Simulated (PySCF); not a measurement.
# BH6NO3Si: core binding energies at several levels of theory

How much do the core binding energies of BH6NO3Si (`N[SiH2]OB(O)O`) depend on the level of theory, and what does each level cost?

Computed with PySCF 2.14.0, with density-fitted response routines of our own, on a single molecule in the gas phase. Atoms count from 0, in the outputs and in this text.

### Step 1. The starting structure

12 atoms, charge 0, multiplicity 1; geometry from: GFN2-xTB. The atoms were then displaced at random by about 0.01 Å, so the start is not that level's minimum.

Bonds of the start (Å): N0–Si1 1.69, Si1–O2 1.61, O2–B3 1.38, B3–O4 1.37, B3–O5 1.33, N0–H6 1.03, N0–H7 1.01, Si1–H8 1.47, Si1–H9 1.46, O4–H10 0.95, O5–H11 0.96.

### Step 2. Geometry optimisation at PBE0-D3(BJ)/def2-SVP

Job settings and geometry (Å):

```
{"job": {"xc": "PBE0", "basis": "def2-SVP", "d3": "d3bj", "grid": 1, "shake": 0.01, "kind": "geom"}, "charge": 0, "multiplicity": 1}
N     -1.889010     0.381920     0.652720
Si    -1.132900    -0.995540     0.028860
O      0.461040    -0.755230     0.021250
B      1.404680     0.246280    -0.029680
O      0.966030     1.534060    -0.163570
O      2.707770    -0.004130     0.037570
H     -1.457900     1.293430     0.465810
H     -2.896320     0.497650     0.635800
H     -1.304580    -2.078830     1.004590
H     -1.453380    -1.365200    -1.344130
H      1.695520     2.150360    -0.167900
H      2.938720    -0.933020     0.143810
```

Run with:

```
OMP_NUM_THREADS=1 python probes_run.py task.json out
```

The driver reads the jobs from task.json and runs them one after another.

What it wrote:

```text
step   0  E = -597.82384991  max force = 0.050119
step   1  E = -597.83098508  max force = 0.016793
step   2  E = -597.83144430  max force = 0.007256
step   3  E = -597.83162306  max force = 0.005098
step   4  E = -597.83186440  max force = 0.002112
step   5  E = -597.83208995  max force = 0.001745
step   6  E = -597.83275961  max force = 0.007639
step   7  E = -597.83321151  max force = 0.007675
step   8  E = -597.83361687  max force = 0.002477
step   9  E = -597.83373693  max force = 0.002049
step  10  E = -597.83379246  max force = 0.001823
step  11  E = -597.83393250  max force = 0.001448
step  12  E = -597.83434393  max force = 0.004985
step  13  E = -597.81837857  max force = 0.032194
step  14  E = -597.83339773  max force = 0.013452
step  15  E = -597.83463420  max force = 0.008448
step  16  E = -597.83509350  max force = 0.005558
step  17  E = -597.83543576  max force = 0.002233
step  18  E = -597.83548540  max force = 0.002021
step  19  E = -597.83545186  max force = 0.002776
step  20  E = -597.83552696  max force = 0.001219
step  21  E = -597.83553957  max force = 0.000631
step  22  E = -597.83555192  max force = 0.000744
step  23  E = -597.83555536  max force = 0.000859
step  24  E = -597.83556924  max force = 0.000606
step  25  E = -597.83558599  max force = 0.000330
step  26  E = -597.83563561  max force = 0.000941
step  27  E = -597.83565876  max force = 0.000957
step  28  E = -597.83568091  max force = 0.000491
step  29  E = -597.83569134  max force = 0.000312
optimisation converged
```

Wall time 2.4 min (1 thread of Arm Neoverse V2, shared host); peak memory 0.49 GiB.

Along the way: (the energy doesn't fall at every step)

| step | energy from step 0 (eV) | largest force component (eV/Å) |
| --- | --- | --- |
| 0 | 0.0000 | 2.5772 |
| 1 | -0.1942 | 0.8635 |
| 2 | -0.2067 | 0.3731 |
| 3 | -0.2115 | 0.2621 |
| 4 | -0.2181 | 0.1086 |
| 5 | -0.2242 | 0.0897 |
| 6 | -0.2424 | 0.3928 |
| 7 | -0.2547 | 0.3947 |
| 8 | -0.2658 | 0.1274 |
| 9 | -0.2690 | 0.1054 |
| 10 | -0.2706 | 0.0937 |
| 11 | -0.2744 | 0.0745 |
| 12 | -0.2856 | 0.2563 |
| 13 | 0.1489 | 1.6555 |
| 14 | -0.2598 | 0.6917 |
| 15 | -0.2935 | 0.4344 |
| 16 | -0.3060 | 0.2858 |
| 17 | -0.3153 | 0.1148 |
| 18 | -0.3166 | 0.1039 |
| 19 | -0.3157 | 0.1427 |
| 20 | -0.3177 | 0.0627 |
| 21 | -0.3181 | 0.0324 |
| 22 | -0.3184 | 0.0383 |
| 23 | -0.3185 | 0.0442 |
| 24 | -0.3189 | 0.0312 |
| 25 | -0.3194 | 0.0170 |
| 26 | -0.3207 | 0.0484 |
| 27 | -0.3213 | 0.0492 |
| 28 | -0.3219 | 0.0252 |
| 29 | -0.3222 | 0.0160 |

Distances of close pairs at the start and the end, largest changes first:

| bond | before (Å) | after (Å) | change (Å) |
| --- | --- | --- | --- |
| Si1–O2 | 1.612 | 1.686 | +0.074 |
| B3–O5 | 1.329 | 1.365 | +0.036 |
| Si1–H9 | 1.458 | 1.489 | +0.031 |
| N0–Si1 | 1.691 | 1.716 | +0.025 |
| Si1–H8 | 1.468 | 1.487 | +0.019 |
| O2–B3 | 1.377 | 1.361 | -0.016 |
| N0–H6 | 1.025 | 1.015 | -0.010 |
| O4–H10 | 0.955 | 0.962 | +0.007 |

The final coordinates are the input of the step that follows.

| at the end point | value |
| --- | --- |
| point group (found at 0.08 Å tolerance) | C1 |
| rotational constants (GHz, main isotopes) | 5.830, 1.732, 1.444 |
| dipole moment (D) | 1.46 |

### Step 3. Core-electron binding energies: SCAN, X2C

Job settings and geometry (Å):

```
{"job": {"kind": "xps"}, "charge": 0, "multiplicity": 1}
N     -2.006401     0.556312     0.414515
Si    -1.172334    -0.771942    -0.281713
O      0.440589    -0.933046     0.180507
B      1.402130     0.030525     0.162810
O      1.080611     1.304975    -0.217126
O      2.688230    -0.257766     0.517252
H     -1.690162     1.491251     0.176320
H     -2.308660     0.512782     1.381271
H     -1.835668    -2.022308     0.173709
H     -1.192365    -0.631606    -1.763671
H      1.851401     1.880553    -0.206870
H      2.778185    -1.187039     0.749880
```

Method: delta-SCF UKS SCAN, pcX-2 on the ionised atom, pcseg-1 elsewhere, spin-free X2C.

What it wrote:

```text
ground state, core basis on atom 0 (N), 149 functions
  cycle   1  E = -598.96049126  |g| = 1.10e+00
  cycle   2  E = -598.61187946  |g| = 1.74e+00
  cycle   3  E = -599.18255201  |g| = 1.01e-01
  cycle   4  E = -599.18355588  |g| = 7.55e-02
  cycle   5  E = -599.18459902  |g| = 1.16e-02
  cycle   6  E = -599.18462605  |g| = 4.54e-03
  cycle   7  E = -599.18462715  |g| = 2.15e-03
  cycle   8  E = -599.18462817  |g| = 3.02e-04
  E(ground) = -599.23081413 Eh
hole in N 1s of atom 0
  cycle   1  E = -583.61783891  |g| = 1.86e+00
  cycle   2  E = -583.08874612  |g| = 1.99e+00
  cycle   3  E = -584.26296037  |g| = 3.84e-01
  cycle   4  E = -584.28430095  |g| = 2.73e-01
  cycle   5  E = -584.31163566  |g| = 5.48e-02
  cycle   6  E = -584.31253489  |g| = 2.57e-02
  cycle   7  E = -584.31276881  |g| = 5.79e-03
  cycle   8  E = -584.31278178  |g| = 2.26e-03
  cycle   9  E = -584.31278450  |g| = 1.40e-03
  cycle  10  E = -584.31278432  |g| = 4.93e-04
  E(ion) = -584.35770088 Eh   <S^2> = 0.7642   hole on atom = 1.000   binding energy = 404.718 eV
ground state, core basis on atom 1 (Si), 160 functions
  cycle   1  E = -599.27462992  |g| = 2.91e-01
  cycle   2  E = -599.27473689  |g| = 5.22e-02
  cycle   3  E = -599.27479334  |g| = 3.85e-02
  cycle   4  E = -599.27502495  |g| = 8.67e-03
  cycle   5  E = -599.27504246  |g| = 1.77e-03
  cycle   6  E = -599.27504247  |g| = 3.29e-04
  E(ground) = -599.28176795 Eh
hole in Si 1s of atom 1
  cycle   1  E = -530.33146556  |g| = 4.35e+00
  cycle   2  E = -530.47326717  |g| = 2.13e+00
  cycle   3  E = -531.03018250  |g| = 8.25e-01
  cycle   4  E = -531.32850869  |g| = 3.33e-01
  cycle   5  E = -531.36879380  |g| = 1.16e-01
  cycle   6  E = -531.37434099  |g| = 3.46e-02
  cycle   7  E = -531.37456189  |g| = 2.44e-02
  cycle   8  E = -531.37478300  |g| = 4.99e-03
  cycle   9  E = -531.37478936  |g| = 3.23e-03
  cycle  10  E = -531.37479367  |g| = 5.09e-04
  cycle  11  E = -531.37479420  |g| = 2.38e-04
  E(ion) = -531.38959463 Eh   <S^2> = 0.7521   hole on atom = 1.000   binding energy = 1847.440 eV
hole in Si 2p of atom 1
  cycle   1  E = -594.99367281  |g| = 1.24e+00
  cycle   2  E = -594.88732936  |g| = 1.10e+00
  cycle   3  E = -595.25316130  |g| = 3.36e-01
  cycle   4  E = -595.30168117  |g| = 1.14e-01
  cycle   5  E = -595.30634985  |g| = 3.89e-02
  cycle   6  E = -595.30696989  |g| = 1.44e-02
  cycle   7  E = -595.30703292  |g| = 6.34e-03
  cycle   8  E = -595.30704777  |g| = 1.70e-03
  cycle   9  E = -595.30704823  |g| = 5.99e-04
  cycle  10  E = -595.30705007  |g| = 1.78e-04
  E(ion) = -595.32415431 Eh   <S^2> = 0.7513   hole on atom = 1.003   binding energy = 107.692 eV
  2p3/2 = 107.458 eV   2p1/2 = 108.083 eV
ground state, core basis on atom 2 (O), 149 functions
  cycle   1  E = -599.20168905  |g| = 1.09e-01
  cycle   2  E = -599.19988925  |g| = 1.18e-01
  cycle   3  E = -599.20190782  |g| = 5.35e-02
  cycle   4  E = -599.20239338  |g| = 6.86e-03
  cycle   5  E = -599.20240454  |g| = 1.54e-03
  cycle   6  E = -599.20240636  |g| = 3.04e-04
  E(ground) = -599.24770391 Eh
hole in O 1s of atom 2
  cycle   1  E = -578.60854262  |g| = 2.23e+00
  cycle   2  E = -578.04547242  |g| = 2.25e+00
  cycle   3  E = -579.31396824  |g| = 5.56e-01
  cycle   4  E = -579.35774817  |g| = 4.09e-01
  cycle   5  E = -579.42980264  |g| = 5.40e-02
  cycle   6  E = -579.43063716  |g| = 3.11e-02
  cycle   7  E = -579.43099351  |g| = 6.31e-03
  cycle   8  E = -579.43100632  |g| = 2.66e-03
  cycle   9  E = -579.43100902  |g| = 1.32e-03
  cycle  10  E = -579.43100991  |g| = 3.10e-04
  E(ion) = -579.47660201 Eh   <S^2> = 0.7614   hole on atom = 1.000   binding energy = 537.999 eV
ground state, core basis on atom 3 (B), 149 functions
  cycle   1  E = -599.16873616  |g| = 1.12e-01
  cycle   2  E = -599.16467190  |g| = 1.82e-01
  cycle   3  E = -599.17060088  |g| = 2.05e-02
  cycle   4  E = -599.17065697  |g| = 1.25e-02
  cycle   5  E = -599.17068651  |g| = 2.35e-03
  cycle   6  E = -599.17068831  |g| = 3.01e-04
  E(ground) = -599.21988988 Eh
hole in B 1s of atom 3
  cycle   1  E = -591.50927328  |g| = 1.18e+00
  cycle   2  E = -589.35554705  |g| = 1.98e+00
  cycle   3  E = -591.59035361  |g| = 7.74e-01
  cycle   4  E = -591.85345974  |g| = 2.56e-01
  cycle   5  E = -591.87653182  |g| = 1.53e-01
  cycle   6  E = -591.88414245  |g| = 7.38e-02
  cycle   7  E = -591.88611167  |g| = 2.50e-02
  cycle   8  E = -591.88632871  |g| = 9.94e-03
  cycle   9  E = -591.88636545  |g| = 3.39e-03
  cycle  10  E = -591.88636950  |g| = 2.44e-03
  cycle  11  E = -591.88637033  |g| = 8.06e-04
  cycle  12  E = -591.88637297  |g| = 3.31e-04
  E(ion) = -591.93590733 Eh   <S^2> = 0.7693   hole on atom = 1.000   binding energy = 198.207 eV
ground state, core basis on atom 4 (O), 149 functions
  cycle   1  E = -599.19872731  |g| = 9.87e-02
  cycle   2  E = -599.19814186  |g| = 7.07e-02
  cycle   3  E = -599.19844262  |g| = 5.64e-02
  cycle   4  E = -599.19897333  |g| = 4.36e-03
  cycle   5  E = -599.19897596  |g| = 8.54e-04
  cycle   6  E = -599.19897563  |g| = 2.51e-04
  E(ground) = -599.24465469 Eh
hole in O 1s of atom 4
  cycle   1  E = -578.58620534  |g| = 2.22e+00
  cycle   2  E = -576.29406003  |g| = 2.55e+00
  cycle   3  E = -578.90413340  |g| = 1.03e+00
  cycle   4  E = -579.33531411  |g| = 3.46e-01
  cycle   5  E = -579.37617557  |g| = 1.20e-01
  cycle   6  E = -579.38194627  |g| = 5.06e-02
  cycle   7  E = -579.38288635  |g| = 1.99e-02
  cycle   8  E = -579.38302170  |g| = 5.74e-03
  cycle   9  E = -579.38303208  |g| = 2.89e-03
  cycle  10  E = -579.38303475  |g| = 8.35e-04
  cycle  11  E = -579.38303533  |g| = 1.58e-04
  E(ion) = -579.42934247 Eh   <S^2> = 0.7609   hole on atom = 1.000   binding energy = 539.202 eV
```

Run time: 33 s. Hardware: 1 thread of Arm Neoverse V2, shared host; peak memory 0.54 GiB.

The holes in one table. −ε is the ground-state orbital energy:

| hole | stands for | environment | ΔSCF (eV; 2p as the shell's mean) | −ε (eV) | ⟨S²⟩ |
| --- | --- | --- | --- | --- | --- |
| N1s on N0 | N0 | nitrogen bonded to Si, 2 H | 404.72 | 385.5 | 0.764 |
| Si1s on Si1 | Si1 | silicon bonded to N, O, 2 H | 1847.44 | 1793.8 | 0.752 |
| Si2p on Si1 | Si1 | silicon bonded to N, O, 2 H | 107.67 | 96.5 | 0.751 |
| O1s on O2 | O2 | oxygen bonded to B, Si | 538.00 | 516.4 | 0.761 |
| B1s on B3 | B3 | boron bonded to 3 O | 198.21 | 181.6 | 0.769 |
| O1s on O4 | O4, O5 | oxygen bonded to B, H | 539.20 | 516.9 | 0.761 |

Each hole run stands for the others of its class of like atoms.

With the spin-orbit splitting: Si1 2p3/2 107.46, 2p1/2 108.08 eV. The table gives each 2p level as the mean over the whole 2p shell (two parts 2p3/2, one part 2p1/2), which differs a little from the single hole in the log.

### Step 4. X-ray photoelectron lines: B3LYP, X2C

The job, as its differences from that of step 3:

```diff
@@ -1,2 +1,2 @@
-{"job": {"kind": "xps"}, "charge": 0, "multiplicity": 1}
+{"job": {"kind": "xps", "xc": "B3LYP"}, "charge": 0, "multiplicity": 1}
 N     -2.006401     0.556312     0.414515
```

Level: delta-SCF UKS B3LYP, pcX-2 on the ionised atom, pcseg-1 elsewhere, spin-free X2C.

What it wrote:

```text
ground state, core basis on atom 0 (N), 149 functions
  cycle   1  E = -599.11748537  |g| = 1.10e+00
  cycle   2  E = -598.85029314  |g| = 1.62e+00
  cycle   3  E = -599.34106495  |g| = 7.38e-02
  cycle   4  E = -599.34145712  |g| = 6.18e-02
  cycle   5  E = -599.34214209  |g| = 7.48e-03
  cycle   6  E = -599.34215517  |g| = 2.10e-03
  cycle   7  E = -599.34215425  |g| = 6.87e-04
  cycle   8  E = -599.34215346  |g| = 1.45e-04
  E(ground) = -599.34199735 Eh
hole in N 1s of atom 0
  cycle   1  E = -583.78465646  |g| = 1.87e+00
  cycle   2  E = -583.39576421  |g| = 1.93e+00
  cycle   3  E = -584.44409340  |g| = 2.91e-01
  cycle   4  E = -584.46158608  |g| = 1.65e-01
  cycle   5  E = -584.47140361  |g| = 2.99e-02
  cycle   6  E = -584.47170560  |g| = 9.03e-03
  cycle   7  E = -584.47173378  |g| = 2.70e-03
  cycle   8  E = -584.47173636  |g| = 6.70e-04
  cycle   9  E = -584.47173708  |g| = 4.53e-04
  E(ion) = -584.47150802 Eh   <S^2> = 0.7582   hole on atom = 1.000   binding energy = 404.647 eV
ground state, core basis on atom 1 (Si), 160 functions
  cycle   1  E = -599.40608208  |g| = 1.69e-01
  cycle   2  E = -599.40626549  |g| = 4.68e-02
  cycle   3  E = -599.40641044  |g| = 2.40e-02
  cycle   4  E = -599.40649413  |g| = 6.96e-03
  cycle   5  E = -599.40650368  |g| = 1.12e-03
  cycle   6  E = -599.40650314  |g| = 2.42e-04
  E(ground) = -599.40653869 Eh
hole in Si 1s of atom 1
  cycle   1  E = -530.50045889  |g| = 4.39e+00
  cycle   2  E = -530.83844529  |g| = 2.01e+00
  cycle   3  E = -531.35405703  |g| = 6.72e-01
  cycle   4  E = -531.52503357  |g| = 2.93e-01
  cycle   5  E = -531.55862508  |g| = 7.98e-02
  cycle   6  E = -531.56145714  |g| = 1.35e-02
  cycle   7  E = -531.56149766  |g| = 8.35e-03
  cycle   8  E = -531.56152359  |g| = 1.17e-03
  cycle   9  E = -531.56152386  |g| = 6.03e-04
  cycle  10  E = -531.56152443  |g| = 1.58e-04
  E(ion) = -531.56152028 Eh   <S^2> = 0.7516   hole on atom = 1.000   binding energy = 1846.157 eV
hole in Si 2p of atom 1
  cycle   1  E = -595.13299797  |g| = 1.23e+00
  cycle   2  E = -595.13594661  |g| = 9.95e-01
  cycle   3  E = -595.42059156  |g| = 2.50e-01
  cycle   4  E = -595.44554213  |g| = 9.17e-02
  cycle   5  E = -595.44862011  |g| = 2.60e-02
  cycle   6  E = -595.44892131  |g| = 6.42e-03
  cycle   7  E = -595.44893679  |g| = 1.32e-03
  cycle   8  E = -595.44893731  |g| = 5.09e-04
  cycle   9  E = -595.44893697  |g| = 2.47e-04
  E(ion) = -595.44894480 Eh   <S^2> = 0.7516   hole on atom = 1.002   binding energy = 107.692 eV
  2p3/2 = 107.456 eV   2p1/2 = 108.077 eV
ground state, core basis on atom 2 (O), 149 functions
  cycle   1  E = -599.35909129  |g| = 7.13e-02
  cycle   2  E = -599.35879097  |g| = 5.52e-02
  cycle   3  E = -599.35911534  |g| = 3.67e-02
  cycle   4  E = -599.35934130  |g| = 3.64e-03
  cycle   5  E = -599.35934401  |g| = 4.84e-04
  E(ground) = -599.35915495 Eh
hole in O 1s of atom 2
  cycle   1  E = -578.77937354  |g| = 2.24e+00
  cycle   2  E = -578.39452562  |g| = 2.18e+00
  cycle   3  E = -579.53639111  |g| = 4.17e-01
  cycle   4  E = -579.55885231  |g| = 3.06e-01
  cycle   5  E = -579.59705167  |g| = 3.17e-02
  cycle   6  E = -579.59734216  |g| = 1.48e-02
  cycle   7  E = -579.59742154  |g| = 2.61e-03
  cycle   8  E = -579.59742442  |g| = 9.28e-04
  cycle   9  E = -579.59742427  |g| = 4.71e-04
  E(ion) = -579.59711130 Eh   <S^2> = 0.7565   hole on atom = 1.000   binding energy = 537.753 eV
ground state, core basis on atom 3 (B), 149 functions
  cycle   1  E = -599.33053676  |g| = 6.69e-02
  cycle   2  E = -599.32958636  |g| = 9.45e-02
  cycle   3  E = -599.33114115  |g| = 1.21e-02
  cycle   4  E = -599.33116157  |g| = 6.58e-03
  cycle   5  E = -599.33116872  |g| = 1.18e-03
  cycle   6  E = -599.33117002  |g| = 1.29e-04
  E(ground) = -599.33116102 Eh
hole in B 1s of atom 3
  cycle   1  E = -591.65225507  |g| = 1.18e+00
  cycle   2  E = -589.64923790  |g| = 1.91e+00
  cycle   3  E = -591.74966793  |g| = 7.68e-01
  cycle   4  E = -592.00194467  |g| = 2.44e-01
  cycle   5  E = -592.02654346  |g| = 1.27e-01
  cycle   6  E = -592.03221073  |g| = 5.94e-02
  cycle   7  E = -592.03344473  |g| = 1.96e-02
  cycle   8  E = -592.03358534  |g| = 6.12e-03
  cycle   9  E = -592.03360051  |g| = 1.43e-03
  cycle  10  E = -592.03360168  |g| = 8.54e-04
  cycle  11  E = -592.03360206  |g| = 4.47e-04
  E(ion) = -592.03354566 Eh   <S^2> = 0.7588   hole on atom = 1.000   binding energy = 198.578 eV
ground state, core basis on atom 4 (O), 149 functions
  cycle   1  E = -599.35663747  |g| = 6.75e-02
  cycle   2  E = -599.35653479  |g| = 3.47e-02
  cycle   3  E = -599.35655565  |g| = 3.34e-02
  cycle   4  E = -599.35674094  |g| = 2.84e-03
  cycle   5  E = -599.35674146  |g| = 5.38e-04
  cycle   6  E = -599.35674203  |g| = 1.75e-04
  E(ground) = -599.35675912 Eh
hole in O 1s of atom 4
  cycle   1  E = -578.75695030  |g| = 2.23e+00
  cycle   2  E = -577.96872959  |g| = 2.28e+00
  cycle   3  E = -579.38515926  |g| = 6.25e-01
  cycle   4  E = -579.49738361  |g| = 3.50e-01
  cycle   5  E = -579.54688515  |g| = 5.60e-02
  cycle   6  E = -579.54817986  |g| = 1.81e-02
  cycle   7  E = -579.54830012  |g| = 9.67e-03
  cycle   8  E = -579.54833468  |g| = 2.79e-03
  cycle   9  E = -579.54833955  |g| = 1.49e-03
  cycle  10  E = -579.54834008  |g| = 7.51e-04
  cycle  11  E = -579.54834003  |g| = 8.75e-05
  E(ion) = -579.54832293 Eh   <S^2> = 0.7563   hole on atom = 1.000   binding energy = 539.015 eV
```

Wall time 43 s (1 thread of Arm Neoverse V2, shared host); peak memory 0.6 GiB.

The holes in one table. −ε is the ground-state orbital energy:

| hole | stands for | environment | ΔSCF (eV; 2p as the shell's mean) | −ε (eV) | ⟨S²⟩ |
| --- | --- | --- | --- | --- | --- |
| N1s on N0 | N0 | nitrogen bonded to Si, 2 H | 404.65 | 389.2 | 0.758 |
| Si1s on Si1 | Si1 | silicon bonded to N, O, 2 H | 1846.16 | 1803.4 | 0.752 |
| Si2p on Si1 | Si1 | silicon bonded to N, O, 2 H | 107.66 | 99.2 | 0.752 |
| O1s on O2 | O2 | oxygen bonded to B, Si | 537.75 | 520.6 | 0.757 |
| B1s on B3 | B3 | boron bonded to 3 O | 198.58 | 185.2 | 0.759 |
| O1s on O4 | O4, O5 | oxygen bonded to B, H | 539.02 | 521.2 | 0.756 |

Each hole run stands for the others of its class of like atoms.

With the spin-orbit splitting: Si1 2p3/2 107.46, 2p1/2 108.08 eV. The table gives each 2p level as the mean over the whole 2p shell (two parts 2p3/2, one part 2p1/2), which differs a little from the single hole in the log.

(Part 1 of 4 ends here.)
